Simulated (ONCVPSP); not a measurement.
# An ONCV potential for nitrogen, from input to tests

Aim: build the potential from the settings below, then test how well it stands in for the atom: other configurations, scattering, ghost states and the plane-wave cutoff that it needs.

Program: ONCVPSP 4.0.1. Reference atom: PBE, scalar-relativistic, spherical and spin-unpolarised. All values are calculated.

## (1) Starting point

Typed settings, in words:

| Quantity | Value |
| --- | --- |
| element | nitrogen (N, Z = 7) |
| type | optimised norm-conserving Vanderbilt (ONCV) |
| frozen core | [He] |
| valence charge | 5 |
| reference configuration | 2s2 2p3 |
| partial waves | 2s: rc 0.80 bohr, ncon 4, nbas 8, qcut 5.8 1/bohr, local; 2p: rc 2.05 bohr, ncon 4, nbas 8, qcut 7.3 1/bohr, 2 projectors, debl 1.2 Ha; d scattering state at 0.43 Ha: rc 1.75 bohr, ncon 4, nbas 8, qcut 6.1 1/bohr, 2 projectors, debl 0.9 Ha |
| local potential | the s channel |
| core correction | Teter function, fcfact 3, rcfact 1.2 |

The outer shells as boxes (Hund's rule for the drawing; the calculation is spin-unpolarised):

```
[He] core
2s [↑↓]
2p [↑ ][↑ ][↑ ]
```

## (2) Generating the potential

The input, N.dat:

```
# ATOM AND REFERENCE CONFIGURATION
# atsym  z   nc   nv     iexc    psfile
  N 7.00    1    2        4      upf
#
#   n    l    f
    1    0    2.00
    2    0    2.00
    2    1    3.00
#
# PSEUDOPOTENTIAL AND OPTIMIZATION
# lmax
    2
#
#   l,   rc,      ep,       ncon, nbas, qcut
    0    0.80    0.00    4    8    5.80
    1    2.05    0.00    4    8    7.30
    2    1.75    0.43    4    8    6.10
#
# LOCAL POTENTIAL
# lloc, lpopt,  rc(5),   dvloc0
    0    5    0.80    0.00
#
# VANDERBILT-KLEINMAN-BYLANDER PROJECTORs
# l, nproj, debl
    0    0    2.30
    1    2    1.20
    2    2    0.90
#
# MODEL CORE CHARGE
# icmod, fcfact, rcfact
    3    3.00    1.20
#
# LOG DERIVATIVE ANALYSIS
# epsh1, epsh2, depsh
   -2.00    5.00    0.02
#
# OUTPUT GRID
# rlmax, drl
    6.00    0.01
#
# TEST CONFIGURATIONS
# ncnf
    4
# nvcnf
#   n    l    f
    2
    2    0    2.00
    2    1    2.00
#
    2
    2    0    2.00
    2    1    1.00
#
    2
    2    0    2.00
    2    1    0.00
#
    2
    2    0    1.00
    2    1    0.00
#
```

Started as:

```bash
$ oncvpsp.x < N.dat > N.out
```

Output in N.out (without the consistency checks and plot data):

```text
ONCVPSP  (Optimized Norm-Conservinng Vanderbilt PSeudopotential)
scalar-relativistic version 4.0.1

#   n    l    f        energy (Ha)
    1    0    2.00    -1.4138222E+01
    2    0    2.00    -6.8290674E-01
    2    1    3.00    -2.6054783E-01

Reference configufation results
  iterations    23
  all-electron total energy (Ha)   -5.44530351D+01

Begin loop to  construct optimized pseudo wave functions
and semi-local pseudopoentials for all angular momenta

Calculating optimized projector #   1

 for l=   0

    Fraction of norm inside rc  0.179605
    Optimizing pswf for qcut=   5.79 a_B^-1,  ecut=  16.73 Ha
    Residual kinetic energy error=  1.47D-02 Ha

    Energy error per electron        Cutoff
         Ha          eV             Ha
         0.01000     0.27211       18.87
         0.00100     0.02721       96.12
         0.00010     0.00272      236.91
         0.00001     0.00027      276.92

   Wellstate for l =  1  n =  4
     eigenvalue =   0.9395
     asymptotic potential =   1.4395
     half-point radius =  5.4345

Calculating optimized projector #   1

 for l=   1

    Fraction of norm inside rc  0.796912
    Optimizing pswf for qcut=   7.29 a_B^-1,  ecut=  26.60 Ha
    Residual kinetic energy error=  1.36D-07 Ha

    Energy error per electron        Cutoff
         Ha          eV             Ha
         0.01000     0.27211       12.91
         0.00100     0.02721       16.85
         0.00010     0.00272       20.12
         0.00001     0.00027       22.62

Calculating optimized projector #   2

 for l=   1

    Fraction of norm inside rc  0.122311
    Optimizing pswf for qcut=   7.29 a_B^-1,  ecut=  26.60 Ha
    Residual kinetic energy error=  1.02D-06 Ha

    Energy error per electron        Cutoff
         Ha          eV             Ha
         0.01000     0.27211       12.83
         0.00100     0.02721       17.51
         0.00010     0.00272       21.29
         0.00001     0.00027       24.02

   Wellstate for l =  2  n =  3
     eigenvalue =   0.4300
     asymptotic potential =   0.9300
     half-point radius =  5.1046

   Wellstate for l =  2  n =  4
     eigenvalue =   1.3300
     asymptotic potential =   1.8300
     half-point radius =  4.3604

Calculating optimized projector #   1

 for l=   2

    Fraction of norm inside rc  0.045357
    Optimizing pswf for qcut=   6.09 a_B^-1,  ecut=  18.57 Ha
    Residual kinetic energy error=  2.16D-06 Ha

    Energy error per electron        Cutoff
         Ha          eV             Ha
         0.01000     0.27211        2.47
         0.00100     0.02721        6.78
         0.00010     0.00272       11.73
         0.00001     0.00027       15.91

Calculating optimized projector #   2

 for l=   2

    Fraction of norm inside rc  0.176758
    Optimizing pswf for qcut=   6.09 a_B^-1,  ecut=  18.57 Ha
    Residual kinetic energy error=  3.17D-05 Ha

    Energy error per electron        Cutoff
         Ha          eV             Ha
         0.01000     0.27211        7.03
         0.00100     0.02721       12.19
         0.00010     0.00272       16.58
         0.00001     0.00027       20.95

Construct Vanderbilt / Kleinmman-Bylander projectors

B matrix Hermiticity error, ll=   1
   1   2   -3.2425E-05

  Orthonormal projector coefficients -5.1337E+00 -6.4894E-01

B matrix Hermiticity error, ll=   2
   1   2    6.8242E-06

  Orthonormal projector coefficients -2.3496E+00 -1.5425E+00

Model core correction analysis
  based on d2Exc/dn_idn_j

d2excae - all-electron derivatives

   -5.195951D-02   -4.408260D-02
   -4.408555D-02   -4.150166D-02

d2excps - pseudofunction derivatives with no core correction

   -5.095567D-02   -4.589932D-02
   -4.590117D-02   -4.285367D-02

rms 2nd derivative error    1.535622E-03

rmatch, rhocmatch    0.4748    4.5684

Teter function model core charge with specified parameters

d2excps - pseudofunction derivatives with core correction

   -5.024021D-02   -4.590938D-02
   -4.591070D-02   -4.300805D-02

rms 2nd derivative error    1.724346E-03

Pseudoatom total energy   -9.543480

Diagnostic tests using Vanderbilt-Kleinman-Bylander pseudopotentials
  1 or more projectors used as specified by nproj input data

   l    rcore       rmatch      e in        delta e   norm test  slope test

   0   0.8037126   0.8281151  -0.6829067  -0.0000065   1.0000036   0.9999923

   1   2.0558137   2.1182327  -0.2605478  -0.0000007   1.0000240   1.0000286
   1   2.0558137   2.1182327   0.9394522   0.0000063   1.0000525   1.0000525

   2   1.7596904   1.8131184   0.4300000   0.0000057   1.0000291   1.0000291
   2   1.7596904   1.8131184   1.3300000   0.0000111   1.0000582   1.0000582

 Testing for bound ghosts
   n   l    E NL Schr. Eq   E Basis Diag.   E Cutoff

   2   1       -0.260549       -0.258498     71.58

 Testing for highly-localized positive-energy ghosts
       l    <radius>/rc     E Basis Diag.   E Cutoff

Test configuration 0

   n   l     f        eae           eps        diff
   1   0  2.0000  -14.13822183
   2   0  2.0000   -0.68290674   -0.68291327   -6.53D-06
   2   1  3.0000   -0.26054783   -0.26054858   -7.49D-07

    Total energies and differences
      AE_ref= -5.44530351D+01  AE_tst= -5.44530351D+01  dif=  0.00D+00
      PS_ref= -9.54347984D+00  PS_tst= -9.54347984D+00  dif=  2.13D-14
      PSP excitation error= -2.13D-14

Test configuration 1

   n   l     f        eae           eps        diff
   1   0  2.0000  -14.76144207
   2   0  2.0000   -1.19296401   -1.19143948    1.52D-03
   2   1  2.0000   -0.76027961   -0.75447101    5.81D-03

    Total energies and differences
      AE_ref= -5.44530351D+01  AE_tst= -5.39535657D+01  dif=  4.99D-01
      PS_ref= -9.54347984D+00  PS_tst= -9.04606601D+00  dif=  4.97D-01
      PSP excitation error=  2.06D-03

Test configuration 2

   n   l     f        eae           eps        diff
   1   0  2.0000  -15.57681778
   2   0  2.0000   -1.80659260   -1.79575339    1.08D-02
   2   1  1.0000   -1.37852229   -1.35213986    2.64D-02

    Total energies and differences
      AE_ref= -5.44530351D+01  AE_tst= -5.28932188D+01  dif=  1.56D+00
      PS_ref= -9.54347984D+00  PS_tst= -8.00013534D+00  dif=  1.54D+00
      PSP excitation error=  1.65D-02

Test configuration 3

   n   l     f        eae           eps        diff
   1   0  2.0000  -16.56788995
   2   0  2.0000   -2.50354763   -2.46797223    3.56D-02

    Total energies and differences
      AE_ref= -5.44530351D+01  AE_tst= -5.11629894D+01  dif=  3.29D+00
      PS_ref= -9.54347984D+00  PS_tst= -6.31683481D+00  dif=  3.23D+00
      PSP excitation error=  6.34D-02

Test configuration 4

psatom: WARNING lschvkbb convergence error n,l,iter=   2   1   4
ea(ii),et,emin,emax -2.842062E-01 -3.126269E-01 -3.126269E-01 -3.126269E-01
run_config: WARNING for fully non-local PS atom, stg. 1
 WARNING no output for configuration 5
```

Wall time 3.6 s (1 thread of Intel Xeon Platinum 8259CL at 2.50GHz, shared host).

All-electron and pseudo partial waves u(r) = r·R(r), from the program's wave files:

| r (bohr) | 2p AE | 2p PS |
| --- | --- | --- |
| 0.103 | 0.0765 | 0.0268 |
| 0.205 | 0.2210 | 0.1023 |
| 0.308 | 0.3715 | 0.2166 |
| 0.410 | 0.5008 | 0.3516 |
| 0.513 | 0.6043 | 0.4919 |
| 0.615 | 0.6809 | 0.6186 |
| 0.718 | 0.7340 | 0.7217 |
| 0.820 | 0.7653 | 0.7923 |
| 0.923 | 0.7793 | 0.8307 |
| 1.025 | 0.7795 | 0.8395 |
| 1.128 | 0.7690 | 0.8257 |
| 1.230 | 0.7508 | 0.7968 |
| 1.332 | 0.7271 | 0.7599 |
| 1.435 | 0.6994 | 0.7197 |
| 1.538 | 0.6691 | 0.6799 |
| 1.640 | 0.6377 | 0.6425 |
| 1.743 | 0.6055 | 0.6070 |
| 1.845 | 0.5735 | 0.5738 |
| 1.948 | 0.5416 | 0.5416 |
| 2.050 | 0.5108 | 0.5107 |
| 2.153 | 0.4806 | 0.4806 |
| 2.255 | 0.4519 | 0.4519 |
| 2.358 | 0.4242 | 0.4241 |
| 2.460 | 0.3980 | 0.3980 |
| 2.562 | 0.3731 | 0.3731 |
| 2.665 | 0.3493 | 0.3493 |

Densities times 4π (e/bohr³); a dash where the program caps the true core:

```csv
r (bohr),pseudo valence,true core,model core
0.103,1.459,–,12.36
0.308,3.007,–,5.288
0.513,4.706,2.828,0.8167
0.718,5.324,0.2216,0.02199
0.923,4.271,0.01837,0.000259
1.128,2.832,0.001577,1.005e-06
1.332,1.726,0.0001409,5.296e-06
1.538,1.025,1.259e-05,1.376e-06
1.743,0.6151,1.159e-06,0
1.948,0.3744,1e-07,0
2.153,0.23,0,0
2.358,0.1424,0,0
2.562,0.08931,0,0
```

## (3) Transferability, from the output's test configurations

1 test gave no usable energy difference (2s1 2p0).

Energies count from the reference configuration 2s2 2p3; the error is all-electron less pseudo.

| valence configuration | charge | ΔE all-electron (eV) | error AE − PS (meV) |
| --- | --- | --- | --- |
| 2s2 2p2 | +1 | 13.591 | +56 |
| 2s2 2p1 | +2 | 42.446 | +449 |
| 2s2 2p0 | +3 | 89.527 | +1725 |

## (4) Does it scatter like the atom?

Taken from the files of the generation run. The phase is arctan(r·R′/R) of the radial function R, unwrapped, with energies in Ha. A pole is an energy at which the radial function vanishes at the test radius. The pseudo phase is shifted by a multiple of π to meet the all-electron one at the reference energy. Levels narrower than the energy grid can be missing from the poles. The last column is the largest difference on the grid between −0.5 and +0.5 Ha.

| channel | radius (bohr) | reference (Ha) | poles AE | poles PS | window around the reference with phases within 0.05 rad (Ha) | largest difference near zero (rad) |
| --- | --- | --- | --- | --- | --- | --- |
| s | 0.81 | -0.68 | none | none | the whole range | 0.003 |
| p | 2.08 | -0.26 | 0.06, 3.65 | 0.06, 3.71 | the whole range | 0.000 |
| d | 1.78 | 0.43 | 3.39 | 3.39 | the whole range | 0.000 |

Phases (rad) along the scan:

| E (Ha) | s AE | s PS | p AE | p PS |
| --- | --- | --- | --- | --- |
| -1.98 | 0.075 | 0.069 | 1.232 | 1.232 |
| -1.62 | -0.060 | -0.063 | 1.173 | 1.173 |
| -1.26 | -0.198 | -0.199 | 1.069 | 1.069 |
| -0.90 | -0.334 | -0.334 | 0.830 | 0.831 |
| -0.54 | -0.464 | -0.464 | -0.087 | -0.086 |
| -0.18 | -0.584 | -0.585 | -1.301 | -1.301 |
| 0.18 | -0.692 | -0.695 | -1.660 | -1.660 |
| 0.54 | -0.789 | -0.793 | -1.893 | -1.893 |
| 0.90 | -0.874 | -0.880 | -2.246 | -2.246 |
| 1.26 | -0.948 | -0.956 | -3.107 | -3.106 |
| 1.62 | -1.013 | -1.024 | -4.002 | -4.000 |
| 1.98 | -1.070 | -1.083 | -4.341 | -4.339 |
| 2.34 | -1.120 | -1.135 | -4.491 | -4.489 |
| 2.70 | -1.165 | -1.182 | -4.579 | -4.576 |
| 3.06 | -1.204 | -1.224 | -4.638 | -4.635 |
| 3.42 | -1.240 | -1.261 | -4.686 | -4.680 |
| 3.78 | -1.271 | -1.295 | -4.727 | -4.720 |
| 4.14 | -1.300 | -1.326 | -4.768 | -4.757 |
| 4.50 | -1.326 | -1.354 | -4.814 | -4.796 |
| 4.86 | -1.350 | -1.380 | -4.873 | -4.841 |

## (5) Convergence and ghost test

From the same output: the cutoffs (Ha) at which the residual kinetic energy of the hardest occupied pseudo-wave falls to 1 and 0.1 mHa per electron are 96 Ha and 237 Ha.

The program's own ghost test: no bound ghost flagged; no localised positive-energy state flagged.

Cutoff (Ha) at which the first wave of each channel reaches a given error (Ha per electron):

```
  error      s     p     d
1.0e-02   18.9  12.9   2.5
3.2e-03   40.4  15.0   4.5
1.0e-03   96.1  16.8   6.8
3.2e-04  199.9  18.6   9.3
1.0e-04  236.9  20.1  11.7
3.2e-05  259.7  21.5  13.9
1.0e-05  276.9  22.6  15.9
```

## (6) Results

```
                                                quantity                                     value
  cutoffs for 1 and 0.1 mHa per electron, occupied waves                          96 Ha and 237 Ha
                                            bound ghosts                                none found
                                          GHOST(+) flags                        none at low energy
                            largest test error (AE − PS)  +1725 meV, for 2s2 2p0 (1 test unsolved)
largest phase difference near zero energy, channels read                                 0.003 rad
 rms error of d²Exc/dn², without and with the model core                         1.54 and 1.72 mHa
```

By total energies transferability is poor: the largest error is 1725 meV on 89.5 eV, for 2s2 2p0. That test lies far up in energy; among those under 40 eV, nearer to bonding, the largest error is 56 meV. Of the tests 1 gave no usable energy difference, which is a warning in itself. The potential is very hard: the looser tolerance needs 96 Ha. At the looser tolerance the 2s wave is the slowest; 2p needs 17 Ha. The program's ghost test flags no bound state. Near zero energy the phases of the channels with partial waves agree within 0.003 rad.
